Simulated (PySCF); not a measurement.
# C7H5O2S radical: open-shell or spin-flip excitations

Aim: compute the open-shell or spin-flip excitations of C7H5O2S radical (`O=COc1ccccc1[S]`).

Programs: PySCF 2.14.0, with routines of our own; each step states its level. All values are computed. Atoms count from 0.

## Step 1: The system as given

15 atoms, charge 0, multiplicity 2; geometry from: GFN2-xTB.

## Step 2: Open-shell or spin-flip excitations: unrestricted TDA B3LYP/def2-SVP

The job: settings as JSON, then the geometry in Å.

```
{"job": {"kind": "uabs", "xc": "B3LYP", "basis": "def2-SVP", "nstates": 10, "tda": true}, "charge": 0, "multiplicity": 2}
O      2.541880    -1.860843     0.500527
C      2.787838    -0.772599     0.075783
O      1.949589     0.210265    -0.222217
C      0.574499     0.139925    -0.103913
C     -0.155464    -1.026965     0.039897
C     -1.539731    -0.968350     0.114623
C     -2.201429     0.250359     0.048324
C     -1.483964     1.417900    -0.094614
C     -0.087696     1.386166    -0.174337
S      0.812089     2.836516    -0.355105
H      3.807109    -0.404412    -0.133521
H      0.350277    -1.976727     0.098555
H     -2.100721    -1.883533     0.223064
H     -3.278328     0.285973     0.108669
H     -1.980362     2.374312    -0.147646
```

With the program's defaults for keys left out, this is: unrestricted TDA B3LYP/def2-SVP, vertical, gas phase, core orbitals frozen in the response.

The run is started by

```bash
$ OMP_NUM_THREADS=1 python excited_run.py task.json out
```

This one command runs all jobs of the session in turn.

The program printed:

```text
coarse grid: 14504 points
cycle   1  E = -817.6319545630  dE =  1.918e+00  |g| = 6.526e-01  |ddm| = 3.750e+00
cycle   2  E = -817.1275505186  dE =  5.044e-01  |g| = 1.297e+00  |ddm| = 1.674e+00
cycle   3  E = -817.7924546808  dE = -6.649e-01  |g| = 2.302e-01  |ddm| = 1.203e+00
cycle   4  E = -817.8125284592  dE = -2.007e-02  |g| = 8.048e-02  |ddm| = 2.868e-01
cycle   5  E = -817.8149097287  dE = -2.381e-03  |g| = 2.313e-02  |ddm| = 7.704e-02
cycle   6  E = -817.8151944395  dE = -2.847e-04  |g| = 8.126e-03  |ddm| = 3.579e-02
cycle   7  E = -817.8152457990  dE = -5.136e-05  |g| = 4.611e-03  |ddm| = 1.613e-02
cycle   8  E = -817.8152668484  dE = -2.105e-05  |g| = 2.087e-03  |ddm| = 1.115e-02
cycle   9  E = -817.8152713265  dE = -4.478e-06  |g| = 1.238e-03  |ddm| = 5.261e-03
final grid: 139480 points
cycle  10  E = -817.9408294203  dE = -4.213e-05  |g| = 3.524e-03  |ddm| = 3.643e-02
cycle  11  E = -817.9408207063  dE =  8.714e-06  |g| = 5.457e-03  |ddm| = 9.144e-03
cycle  12  E = -817.9408354895  dE = -1.478e-05  |g| = 8.412e-04  |ddm| = 6.264e-03
cycle  13  E = -817.9408359070  dE = -4.174e-07  |g| = 3.048e-04  |ddm| = 1.454e-03
cycle  14  E = -817.9408359647  dE = -5.769e-08  |g| = 1.531e-04  |ddm| = 4.656e-04
cycle  15  E = -817.9408359948  dE = -3.012e-08  |g| = 8.438e-05  |ddm| = 3.356e-04
cycle  16  E = -817.9408360083  dE = -1.347e-08  |g| = 5.647e-05  |ddm| = 2.642e-04
cycle  17  E = -817.9408360169  dE = -8.608e-09  |g| = 2.252e-05  |ddm| = 2.846e-04
cycle  18  E = -817.9408360189  dE = -2.038e-09  |g| = 1.558e-05  |ddm| = 1.334e-04
cycle  19  E = -817.9408360201  dE = -1.155e-09  |g| = 9.601e-06  |ddm| = 9.247e-05
cycle  20  E = -817.9408360219  dE = -1.828e-09  |g| = 8.487e-06  |ddm| = 1.854e-04
cycle  21  E = -817.9408360225  dE = -5.857e-10  |g| = 8.413e-06  |ddm| = 7.354e-05
converged SCF energy = -817.9408360225

Static polarisability (au): isotropic 94.693, principal 41.716 111.385 130.978

<S^2> of the reference = 0.7659 (exact 0.7500)

Excitations
state   eV       nm        f      <S^2>   main configurations
  1   0.3233   3835.0   0.00000   0.768   Hb->Lb 0.99
  2   2.4282    510.6   0.01287   0.813   H-1b->Lb 0.96
  3   3.2543    381.0   0.04732   0.856   H-2b->Lb 0.58, H-3b->Lb 0.23, H-1a->L+1a 0.15
  4   3.4186    362.7   0.00441   0.812   H-3b->Lb 0.62, H-2b->Lb 0.34
  5   4.1430    299.3   0.00382   0.855   H-4b->Lb 0.81, H-5b->Lb 0.10
  6   4.2061    294.8   0.00017   2.178   Hb->L+1b 0.81
  7   4.2982    288.5   0.00035   1.657   Ha->La 0.43, Ha->L+1a 0.38, Hb->L+1b 0.12
  8   4.3347    286.0   0.02972   2.038   H-1a->La 0.39, H-1b->L+1b 0.24, H-2a->La 0.19
  9   4.4357    279.5   0.00006   2.270   Hb->L+2b 0.41, Ha->La 0.39, Ha->L+1a 0.17
 10   4.4945    275.9   0.00005   0.859   Hb->L+2b 0.48, Ha->L+1a 0.40, Ha->La 0.10
```

Wall time 75 s (1 thread of Arm Neoverse V1, shared host); peak memory 0.65 GiB.

In short:

| quantity | value |
| --- | --- |
| ⟨S²⟩ | 0.766 |

Löwdin spin populations:

O0 0.01; C1 0.00; O2 0.01; C3 0.12; C4 -0.05; C5 0.15; C6 -0.05; C7 0.13; C8 -0.05; S9 0.74; H10 0.00; H11 0.00; H12 0.00; H13 0.00; H14 0.00

The fields below are evaluated on a grid from the run's orbitals.

ELF in a plane through or near 15 of the atoms.

Values, 10 rows by 14 columns:
```
0.00 0.00 0.00 0.00 0.00 0.00 0.00 0.00 0.00 0.00 0.00 0.00 0.00 0.00
0.00 0.00 0.00 0.00 0.00 0.19 0.35 0.64 0.70 0.01 0.00 0.00 0.00 0.00
0.00 0.00 0.00 0.00 0.01 0.85 0.87 0.24 0.93 0.02 0.08 0.00 0.00 0.00
0.00 0.00 0.13 0.03 0.11 0.08 0.50 0.90 0.25 0.97 0.99 0.13 0.00 0.00
0.00 0.10 1.00 0.98 0.44 0.55 0.44 0.54 0.87 0.22 0.19 0.00 0.00 0.00
0.00 0.00 0.05 0.45 0.25 0.12 0.78 0.50 0.27 0.75 0.98 0.98 0.04 0.00
0.00 0.00 0.29 0.89 0.87 0.09 0.98 0.77 0.51 0.41 0.59 0.83 0.01 0.00
0.00 0.00 0.00 0.14 0.15 0.17 0.90 0.03 0.99 0.97 0.01 0.00 0.00 0.00
0.00 0.00 0.00 0.00 0.00 0.00 0.00 0.00 0.29 0.18 0.00 0.00 0.00 0.00
0.00 0.00 0.00 0.00 0.00 0.00 0.00 0.00 0.00 0.00 0.00 0.00 0.00 0.00
```
The map spans 12.8 Å across and 11.1 Å up, centred on the molecule. Atoms in the plane (x, y in Å): O0 (-2.9, -1.2), C1 (-2.9, 0.0), O2 (-1.8, 0.7), C3 (-0.5, 0.3), C4 (-0.1, -1.0), C5 (1.2, -1.3), C6 (2.2, -0.4), C7 (1.8, 1.0), C8 (0.5, 1.3), S9 (0.0, 3.0), H10 (-3.8, 0.6), H11 (-0.9, -1.8), H12 (1.5, -2.4), H13 (3.2, -0.6), H14 (2.5, 1.8).

On the surface of density 0.002 e/bohr³ the electrostatic potential runs from -1.24 V near O0 to 1.10 V near H12.

The spin density lies nearest to S9 55 %; C3, C5, C7 about 9 % each.

## Step 3: Open-shell or spin-flip excitations: unrestricted TDA B3LYP/def2-SVP in acetone

The job, as its differences from that of step 2:

```diff
@@ -1,2 +1,2 @@
-{"job": {"kind": "uabs", "xc": "B3LYP", "basis": "def2-SVP", "nstates": 10, "tda": true}, "charge": 0, "multiplicity": 2}
+{"job": {"kind": "uabs", "xc": "B3LYP", "basis": "def2-SVP", "nstates": 10, "tda": true, "solvent": "acetone", "grid": 1, "scf": {"damp": 0.1, "fallback": true}}, "charge": 0, "multiplicity": 2}
 O      2.541880    -1.860843     0.500527
```

Method: unrestricted TDA B3LYP/def2-SVP, vertical, IEF-PCM acetone (non-equilibrium linear response), core orbitals frozen in the response.

The program printed, shortened:

```text
damping 0.10 in the first 6 cycles
final grid: 65296 points
cycle   1  E = -817.7797547382  dE =  1.901e+00  |g| = 6.370e-01  |ddm| = 3.764e+00
cycle   2  E = -817.5472753303  dE =  2.325e-01  |g| = 1.002e+00  |ddm| = 1.308e+00
cycle   3  E = -817.2000221963  dE =  3.473e-01  |g| = 1.357e+00  |ddm| = 1.736e+00
cycle   4  E = -815.1022880503  dE =  2.098e+00  |g| = 2.262e+00  |ddm| = 2.972e+00
cycle   5  E = -813.4853465455  dE =  1.617e+00  |g| = 3.064e+00  |ddm| = 4.262e+00
cycle   6  E = -797.5639414933  dE =  1.592e+01  |g| = 5.162e+00  |ddm| = 9.296e+00
cycle   7  E = -745.6071816300  dE =  5.196e+01  |g| = 8.263e+00  |ddm| = 1.905e+01
cycle   8  E = -814.4928145019  dE = -6.889e+01  |g| = 2.492e+00  |ddm| = 1.729e+01
cycle   9  E = -816.5956233845  dE = -2.103e+00  |g| = 1.490e+00  |ddm| = 3.822e+00
cycle  10  E = -817.3020582393  dE = -7.064e-01  |g| = 9.959e-01  |ddm| = 2.574e+00
[... 12 cycles left out ...]
cycle  23  E = -817.9490907153  dE = -3.105e-05  |g| = 2.003e-03  |ddm| = 1.646e-02
cycle  24  E = -817.9491292810  dE = -3.857e-05  |g| = 1.734e-03  |ddm| = 4.855e-02
cycle  25  E = -817.9491314530  dE = -2.172e-06  |g| = 5.260e-04  |ddm| = 3.938e-03
cycle  26  E = -817.9491359273  dE = -4.474e-06  |g| = 4.664e-04  |ddm| = 1.560e-02
cycle  27  E = -817.9491365452  dE = -6.179e-07  |g| = 2.876e-04  |ddm| = 7.582e-03
cycle  28  E = -817.9491366365  dE = -9.132e-08  |g| = 8.727e-05  |ddm| = 7.590e-04
cycle  29  E = -817.9491366460  dE = -9.481e-09  |g| = 9.162e-05  |ddm| = 3.742e-04
cycle  30  E = -817.9491366461  dE = -4.320e-11  |g| = 4.202e-05  |ddm| = 8.593e-04
cycle  31  E = -817.9491366528  dE = -6.734e-09  |g| = 2.814e-05  |ddm| = 7.707e-04
cycle  32  E = -817.9491366524  dE =  4.477e-10  |g| = 1.447e-05  |ddm| = 3.141e-04
converged SCF energy = -817.9491366524

Static polarisability (au): isotropic 131.500, principal 52.404 146.722 195.373

<S^2> of the reference = 0.7652 (exact 0.7500)

Excitations
state   eV       nm        f      <S^2>   main configurations
  1   0.4397   2819.7   0.00000   0.768   Hb->Lb 0.99
  2   2.2365    554.4   0.01426   0.802   H-1b->Lb 0.97
  3   3.1556    392.9   0.08533   0.824   H-2b->Lb 0.75, H-3b->Lb 0.11, Ha->L+1a 0.10
  4   3.3411    371.1   0.00624   0.799   H-3b->Lb 0.82, H-2b->Lb 0.15
  5   4.0852    303.5   0.00367   0.781   H-4b->Lb 0.83, H-5b->Lb 0.11
  6   4.3375    285.8   0.03675   2.271   H-1b->L+1b 0.27, Ha->La 0.27, H-2a->La 0.25
  7   4.4758    277.0   0.00018   2.377   Hb->L+1b 0.76, H-1a->La 0.10
  8   4.5517    272.4   0.00091   1.418   H-1a->La 0.44, H-1a->L+1a 0.32, Hb->L+1b 0.18
  9   4.5677    271.4   0.03837   1.233   Ha->La 0.51, H-2a->La 0.11, H-5b->Lb 0.09, Ha->L+1a 0.08
 10   4.6954    264.1   0.06060   1.419   H-5b->Lb 0.35, Ha->L+1a 0.25, Hb->L+2b 0.09
```

Run time: 74 s. Hardware: 1 thread of Arm Neoverse V1, shared host; peak memory 0.74 GiB.

From this job:

| quantity | value |
| --- | --- |
| ⟨S²⟩ | 0.765 |

## Step 4: Open-shell or spin-flip excitations: unrestricted TDA B3LYP/def2-SVP in water

The job, as its differences from that of step 3:

```diff
@@ -1,2 +1,2 @@
-{"job": {"kind": "uabs", "xc": "B3LYP", "basis": "def2-SVP", "nstates": 10, "tda": true, "solvent": "acetone", "grid": 1, "scf": {"damp": 0.1, "fallback": true}}, "charge": 0, "multiplicity": 2}
+{"job": {"kind": "uabs", "xc": "B3LYP", "basis": "def2-SVP", "nstates": 25, "tda": true, "solvent": "water", "scf": {"conv": 1e-06, "level_shift": 0.2, "fallback": true}}, "charge": 0, "multiplicity": 2}
 O      2.541880    -1.860843     0.500527
```

Level: unrestricted TDA B3LYP/def2-SVP, vertical, IEF-PCM water (non-equilibrium linear response), core orbitals frozen in the response.

The program printed:

```text
final grid: 139480 points
cycle   1  E = -817.7104485585  dE =  1.970e+00  |g| = 7.024e-01  |ddm| = 3.651e+00
cycle   2  E = -817.6567065646  dE =  5.374e-02  |g| = 8.792e-01  |ddm| = 1.285e+00
cycle   3  E = -817.9280903214  dE = -2.714e-01  |g| = 1.979e-01  |ddm| = 5.370e-01
cycle   4  E = -817.9463143955  dE = -1.822e-02  |g| = 5.674e-02  |ddm| = 2.195e-01
cycle   5  E = -817.9484324161  dE = -2.118e-03  |g| = 1.744e-02  |ddm| = 8.455e-02
cycle   6  E = -817.9490210525  dE = -5.886e-04  |g| = 1.102e-02  |ddm| = 3.742e-02
cycle   7  E = -817.9493515754  dE = -3.305e-04  |g| = 6.193e-03  |ddm| = 2.894e-02
cycle   8  E = -817.9495249778  dE = -1.734e-04  |g| = 4.680e-03  |ddm| = 2.316e-02
cycle   9  E = -817.9496083984  dE = -8.342e-05  |g| = 2.888e-03  |ddm| = 1.558e-02
cycle  10  E = -817.9496440918  dE = -3.569e-05  |g| = 1.833e-03  |ddm| = 1.009e-02
cycle  11  E = -817.9496603197  dE = -1.623e-05  |g| = 1.317e-03  |ddm| = 6.692e-03
cycle  12  E = -817.9496676401  dE = -7.320e-06  |g| = 8.876e-04  |ddm| = 4.137e-03
cycle  13  E = -817.9496710635  dE = -3.423e-06  |g| = 7.342e-04  |ddm| = 3.302e-03
cycle  14  E = -817.9496729130  dE = -1.850e-06  |g| = 5.098e-04  |ddm| = 2.313e-03
cycle  15  E = -817.9496737507  dE = -8.377e-07  |g| = 3.129e-04  |ddm| = 1.448e-03
level shift removed, Fock matrix diagonalised once more
converged SCF energy = -817.9496737507

Static polarisability (au): isotropic 134.323, principal 53.444 149.098 200.428

<S^2> of the reference = 0.7653 (exact 0.7500)

Excitations
state   eV       nm        f      <S^2>   main configurations
  1   0.4478   2768.7   0.00000   0.768   Hb->Lb 0.99
  2   2.2268    556.8   0.01404   0.802   H-1b->Lb 0.97
  3   3.1545    393.0   0.08490   0.822   H-2b->Lb 0.76, Ha->L+1a 0.10, H-3b->Lb 0.10
  4   3.3369    371.6   0.00643   0.798   H-3b->Lb 0.83, H-2b->Lb 0.14
  5   4.0821    303.7   0.00361   0.781   H-4b->Lb 0.83, H-5b->Lb 0.11
  6   4.3392    285.7   0.03553   2.283   H-1b->L+1b 0.27, Ha->La 0.26, H-2a->La 0.25
  7   4.4904    276.1   0.00013   2.393   Hb->L+1b 0.75, H-1a->La 0.11
  8   4.5631    271.7   0.00825   1.353   H-1a->La 0.35, H-1a->L+1a 0.24, Hb->L+1b 0.14, Ha->La 0.12
  9   4.5719    271.2   0.03118   1.259   Ha->La 0.40, H-1a->L+1a 0.10, H-1a->La 0.09
 10   4.6973    263.9   0.06929   1.205   H-5b->Lb 0.43, Ha->L+1a 0.28
 11   4.7307    262.1   0.00724   2.233   Hb->L+2b 0.39, H-1a->La 0.32, H-1a->L+1a 0.20
 12   4.7813    259.3   0.00003   0.868   Hb->L+2b 0.49, H-1a->L+1a 0.37, H-1a->La 0.10
 13   4.9728    249.3   0.14514   1.293   Ha->L+1a 0.34, H-5b->Lb 0.21, H-1b->L+1b 0.10
 14   5.1395    241.2   0.01496   2.580   H-2a->L+1a 0.34, H-1b->L+2b 0.20, H-3a->La 0.10
 15   5.1660    240.0   0.01442   2.505   H-3a->La 0.26, H-2b->L+1b 0.12, H-2a->L+1a 0.12, H-3b->L+1b 0.11
 16   5.3098    233.5   0.00070   0.922   H-6b->Lb 0.82
 17   5.4758    226.4   0.00359   0.837   H-7b->Lb 0.80, H-6b->Lb 0.10
 18   5.6441    219.7   0.00338   1.515   Ha->L+2a 0.47, H-1b->L+3b 0.10
 19   5.6672    218.8   0.01085   0.920   H-3a->La 0.29, H-2b->L+1b 0.18, H-3b->L+1b 0.18, Ha->L+2a 0.09
 20   5.8062    213.5   0.01217   1.785   Hb->L+3b 0.80
 21   5.8161    213.2   0.06213   1.440   H-8b->Lb 0.37, Hb->L+3b 0.13
 22   5.9213    209.4   0.02393   1.490   H-1b->L+2b 0.31, H-3b->L+1b 0.25, H-2b->L+1b 0.22
 23   5.9713    207.6   0.00245   1.546   H-1a->L+2a 0.95
 24   6.1190    202.6   0.19891   1.000   H-1b->L+1b 0.22, H-2a->La 0.21, H-8b->Lb 0.15, H-9b->Lb 0.11
 25   6.1711    200.9   0.01107   1.725   H-2a->L+2a 0.24, Ha->L+2a 0.18, H-1b->L+3b 0.12, H-2a->La 0.10
```

Wall time 88 s (1 thread of Arm Neoverse V1, shared host); peak memory 0.74 GiB.

From this job:

| quantity | value |
| --- | --- |
| ⟨S²⟩ | 0.765 |

## Step 5: What came out

| quantity | value |
| --- | --- |
| lowest and brightest state of nearly pure spin, of 10 (step 2, unrestricted TDA B3LYP/def2-SVP) | 0.32 eV; 3.25 eV, f = 0.047 |
| surface potential, least and greatest | -1.24 V and 1.10 V |
| lowest and brightest state of nearly pure spin, of 10 (step 3, unrestricted TDA B3LYP/def2-SVP in acetone) | 0.44 eV; 3.16 eV, f = 0.085 |
| lowest and brightest state of nearly pure spin, of 25 (step 4, unrestricted TDA B3LYP/def2-SVP in water) | 0.45 eV; 3.15 eV, f = 0.085 |

States whose ⟨S²⟩ lies well above the reference's are mixtures of spin states, an artefact of the unrestricted response, and are left out of the summary. The lowest state of nearly pure spin runs from 0.32 to 0.45 eV over the runs.
